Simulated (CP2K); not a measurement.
# MNDOD run of Si3H7OF (SMILES O[Si](F)([SiH3])[SiH3])

Aim: the vertical singlet–triplet gap of Si3H7OF at MNDOD, from 2 runs. 

The results are computed with CP2K 2026.2.

3 further runs of the same task are left out: 1 that didn't finish, 2 set aside as unsound or not needed.

## Step 1: The molecule

Si3H7OF: 12 atoms, total charge 0, spin state singlet. As SMILES, `O[Si](F)([SiH3])[SiH3]`. Geometry: a rough force-field guess. This is one conformer, not always the lowest.

Bond lengths: O1–Si2 1.620 Å, Si2–F3 1.575 Å, Si2–Si4 2.243 Å, Si2–Si5 2.336 Å, O1–H6 1.035 Å, Si4–H7 1.492 Å, Si4–H8 1.515 Å, Si4–H9 1.561 Å, Si5–H10 1.484 Å, Si5–H11 1.480 Å, Si5–H12 1.458 Å. Some angles: O1–Si2–F3 106.3°, O1–Si2–Si4 114.2°, O1–Si2–Si5 111.7°, F3–Si2–Si4 110.0°, F3–Si2–Si5 111.4°, Si4–Si2–Si5 103.4°, Si2–O1–H6 118.4°, Si2–Si4–H7 113.9°, Si2–Si4–H8 109.3°, Si2–Si4–H9 112.7°.

## Step 2: Energy and gradient at MNDOD

File molecule.xyz:

```xyz
12

O      0.365800     2.046500     0.679600
Si     0.473500     0.430000     0.659500
F      1.436500     0.037000     1.842400
Si    -1.493200    -0.624300     0.887300
Si     1.274600    -0.358200    -1.388600
H     -0.258300     2.506400    -0.005800
H     -1.393000    -2.111600     0.824900
H     -2.428700    -0.185500    -0.220600
H     -2.224100    -0.257100     2.216900
H      2.617600     0.211400    -1.659300
H      1.342800    -1.836300    -1.366000
H      0.363600     0.086400    -2.436400
```

File calc.inp:

```
&GLOBAL
 PROJECT_NAME calc
 RUN_TYPE ENERGY_FORCE
 PRINT_LEVEL MEDIUM
&END GLOBAL

&FORCE_EVAL
 METHOD QS
 &DFT
  CHARGE 0
  MULTIPLICITY 1
  ! Quickstep
  &QS
   METHOD MNDOD
   EPS_DEFAULT 1.0E-10
   &SE
    &COULOMB
     CUTOFF [angstrom] 50
     RC_RANGE [angstrom] 0
    &END COULOMB
    &EXCHANGE
     CUTOFF [angstrom] 50
     RC_RANGE [angstrom] 0
    &END EXCHANGE
   &END SE
  &END QS
  ! cluster boundary conditions
  &POISSON
   PERIODIC NONE
   POISSON_SOLVER ANALYTIC
  &END POISSON
  &SCF
   SCF_GUESS ATOMIC
   EPS_SCF 1.0E-07
   MAX_SCF 50
   &OT ON
    MINIMIZER DIIS
    PRECONDITIONER FULL_ALL
   &END OT
   &OUTER_SCF
    EPS_SCF 1.0E-07
    MAX_SCF 8
   &END OUTER_SCF
  &END SCF
  &PRINT
   &MOMENTS
    PERIODIC F
    REFERENCE COM
    MAX_MOMENT 1
   &END MOMENTS
   &MO_CUBES
    NLUMO 1
    NHOMO -1
    WRITE_CUBE F
   &END MO_CUBES
   &HIRSHFELD OFF
   &END HIRSHFELD
  &END PRINT
 &END DFT
 ! structure
 &SUBSYS
  ! vacuum box
  &CELL
   ABC [angstrom] 17 16.6 16.7
   PERIODIC NONE
  &END CELL
  &TOPOLOGY
   COORD_FILE_NAME molecule.xyz
   COORD_FILE_FORMAT XYZ
   &CENTER_COORDINATES
   &END CENTER_COORDINATES
  &END TOPOLOGY
 &END SUBSYS
 &PRINT
  &FORCES ON
  &END FORCES
 &END PRINT
&END FORCE_EVAL
```

Run with:

```console
$ OMP_NUM_THREADS=1 cp2k.psmp -i calc.inp > calc.out 2>&1
```

Standard output:

```text
CP2K| version string:                                       CP2K version 2026.2
[...]
 GLOBAL| Method name                                                        CP2K
[...]
 GLOBAL| Run type                                                   ENERGY_FORCE
[...]
                             - Atoms:                                         12
[...]
                             - Spherical basis functions:                     42
[...]
 Number of electrons:                                                         32
[...]
     1 OT DIIS     0.15E+00    0.0     0.24438786       -36.4735467799 -3.65E+01
[...]
    10 OT DIIS     0.15E+00    0.0     0.00000009       -42.6753687315 -2.22E-12
  *** SCF run converged in    10 steps ***
  Core-core repulsion energy [eV]:                           2202.09789400981390
  Core Hamiltonian energy [eV]:                             -1872.50325086164662
  Two-electron integral energy [eV]:                        -2981.70096584227349
  Electronic energy [eV]:                                   -3363.35373378278337
  Total energy [eV]:                                        -1161.25583977296947
  Atomic reference energy [eV]:                              1156.64977326278154
  Heat of formation [kcal/mol]:                              -106.21842549075915
[...]
 SE_DIPOLE| Moment [Debye]          0.45390521      -1.43999063       1.16492316
 SE_DIPOLE| Derivative [a.u.]       0.00000000       0.00000000       0.00000000
 *** WARNING in qs_scf_post_se.F:140 :: Printing of MO cube files not ***
 *** implemented for Semi-Empirical method.                           ***
 ENERGY| Total FORCE_EVAL ( QS ) energy [hartree]            -42.675368731503006
 FORCES| Atomic forces [hartree/bohr]
 FORCES|   Atom     x               y               z               |f|
 FORCES|      1 -5.21661541E-02  1.11773927E-01 -4.89767360E-02   1.32715632E-01
 FORCES|      2 -5.23698102E-02 -5.49250400E-02 -9.84969087E-02   1.24342262E-01
 FORCES|      3  7.51502704E-02 -3.16960315E-02  9.08240312E-02   1.22070497E-01
 FORCES|      4 -5.71147708E-02 -1.57597701E-02  1.50592456E-02   6.11330375E-02
 FORCES|      5  1.12014360E-02 -7.85534127E-03 -7.02222561E-03   1.53782381E-02
 FORCES|      6  4.18660449E-02 -2.10202879E-02  4.68540536E-02   6.62564756E-02
 FORCES|      7  2.11716922E-03  2.67514275E-02  6.96545388E-04   2.68441140E-02
 FORCES|      8  2.21467483E-02 -7.54440020E-03  2.09600182E-02   3.14120805E-02
 FORCES|      9  2.40155645E-02 -8.80068256E-03 -3.65407328E-02   4.46029652E-02
 FORCES|     10 -2.15657648E-02 -9.17544850E-03  5.51175337E-03   2.40759318E-02
 FORCES|     11 -1.34077809E-03  2.28537950E-02 -1.77359190E-04   2.28937784E-02
 FORCES|     12  8.06004463E-03 -4.60214753E-03  1.13083150E-02   1.46294931E-02
 FORCES| Sum    -1.91513472E-15  1.70002901E-16  4.51028104E-16
[...]
```

It took 1.4 s on 1 thread of Intel Xeon 6975P-C (Granite Rapids), shared host; peak memory 0.18 GiB.

## Step 3: The triplet, same level

molecule.xyz is that of step 2.

File molecule.inp:

```
&GLOBAL
  PROJECT_NAME molecule
  RUN_TYPE ENERGY_FORCE
  PRINT_LEVEL MEDIUM
&END
&FORCE_EVAL
  METHOD Quickstep
  &DFT
    MULTIPLICITY 3
    UNRESTRICTED_KOHN_SHAM T
    &QS
      METHOD MNDOD
      EPS_DEFAULT 1.0E-10
      &SE
        &COULOMB
          CUTOFF [angstrom] 50
          RC_RANGE [angstrom] 0
        &END
        &EXCHANGE
          CUTOFF [angstrom] 50
          RC_RANGE [angstrom] 0
        &END
      &END
    &END
    &POISSON
      PERIODIC NONE
      POISSON_SOLVER ANALYTIC
    &END
    # self-consistent field
    &SCF
      SCF_GUESS ATOMIC
      EPS_SCF 1.0E-07
      MAX_SCF 50
      &OT
        MINIMIZER DIIS
        PRECONDITIONER FULL_ALL
      &END
      &OUTER_SCF
        EPS_SCF 1.0E-07
        MAX_SCF 10
      &END
    &END
    # extra output
    &PRINT
      &MOMENTS
        PERIODIC F
        REFERENCE COM
        MAX_MOMENT 1
      &END
      &MO_CUBES
        NLUMO 3
        NHOMO -1
        WRITE_CUBE F
      &END
      &HIRSHFELD OFF
      &END
    &END
  &END
  # atoms, cell and kinds
  &SUBSYS
    # box in angstrom
    &CELL
      ABC 17 16.6 16.7
      PERIODIC NONE
    &END
    &TOPOLOGY
      COORD_FILE_NAME molecule.xyz
      COORD_FILE_FORMAT XYZ
      &CENTER_COORDINATES
      &END
    &END
  &END
  &PRINT
    &FORCES ON
    &END
  &END
&END
```

Run with:

```console
$ OMP_NUM_THREADS=1 cp2k.psmp -i molecule.inp > molecule.out 2>&1
```

Standard output, cut to the lines that bear on the results:

```text
CP2K| version string:                                       CP2K version 2026.2
[...]
 GLOBAL| Method name                                                        CP2K
[...]
 GLOBAL| Run type                                                   ENERGY_FORCE
[...]
                             - Atoms:                                         12
[...]
                             - Spherical basis functions:                     42
[...]
 Number of electrons:                                                         17
[...]
     1 OT DIIS     0.15E+00    0.0     0.11887693       -36.5893507318 -3.66E+01
[...]
    17 OT DIIS     0.15E+00    0.0     0.00000005       -42.5303764466 -3.57E-11
  *** SCF run converged in    17 steps ***
  Core-core repulsion energy [eV]:                           2202.09789400981390
  Core Hamiltonian energy [eV]:                             -1867.97709134578758
  Two-electron integral energy [eV]:                        -2982.86240343375039
  Electronic energy [eV]:                                   -3359.40829306266278
  Total energy [eV]:                                        -1157.31039905284888
  Atomic reference energy [eV]:                              1156.64977326278154
  Heat of formation [kcal/mol]:                               -15.23439383784905
[...]
 SE_DIPOLE| Moment [Debye]          0.92295015      -1.73534583       0.41176070
 SE_DIPOLE| Derivative [a.u.]       0.00000000       0.00000000       0.00000000
 *** WARNING in qs_scf_post_se.F:140 :: Printing of MO cube files not ***
 *** implemented for Semi-Empirical method.                           ***
 ENERGY| Total FORCE_EVAL ( QS ) energy [hartree]            -42.530376446622128
[...]
```

It took 1.9 s on 1 thread of Intel Xeon 6975P-C (Granite Rapids), shared host; peak memory 0.18 GiB.

## Step 4: What came out

Level: MNDOD.

| quantity | value |
| --- | --- |
| singlet: total energy | -42.67537 Eh |
| singlet: dipole moment | 1.91 D |
| singlet: heat of formation at this unrelaxed shape | -106.2 kcal/mol |
| singlet: largest force on an atom | 6.825 eV/Å |
| triplet: total energy | -42.53038 Eh |
| triplet: dipole moment | 2.01 D |
| triplet: heat of formation at this unrelaxed shape | -15.2 kcal/mol |
| triplet: largest force on an atom | 6.382 eV/Å |
| vertical energy of the triplet above the singlet | 3.945 eV |

What this shows: At this shape the triplet lies 3.95 eV (91 kcal/mol) above the singlet. The largest force (singlet) is 6.82 eV/Å: too large for a shape near rest, so the state or the gradient is in doubt.
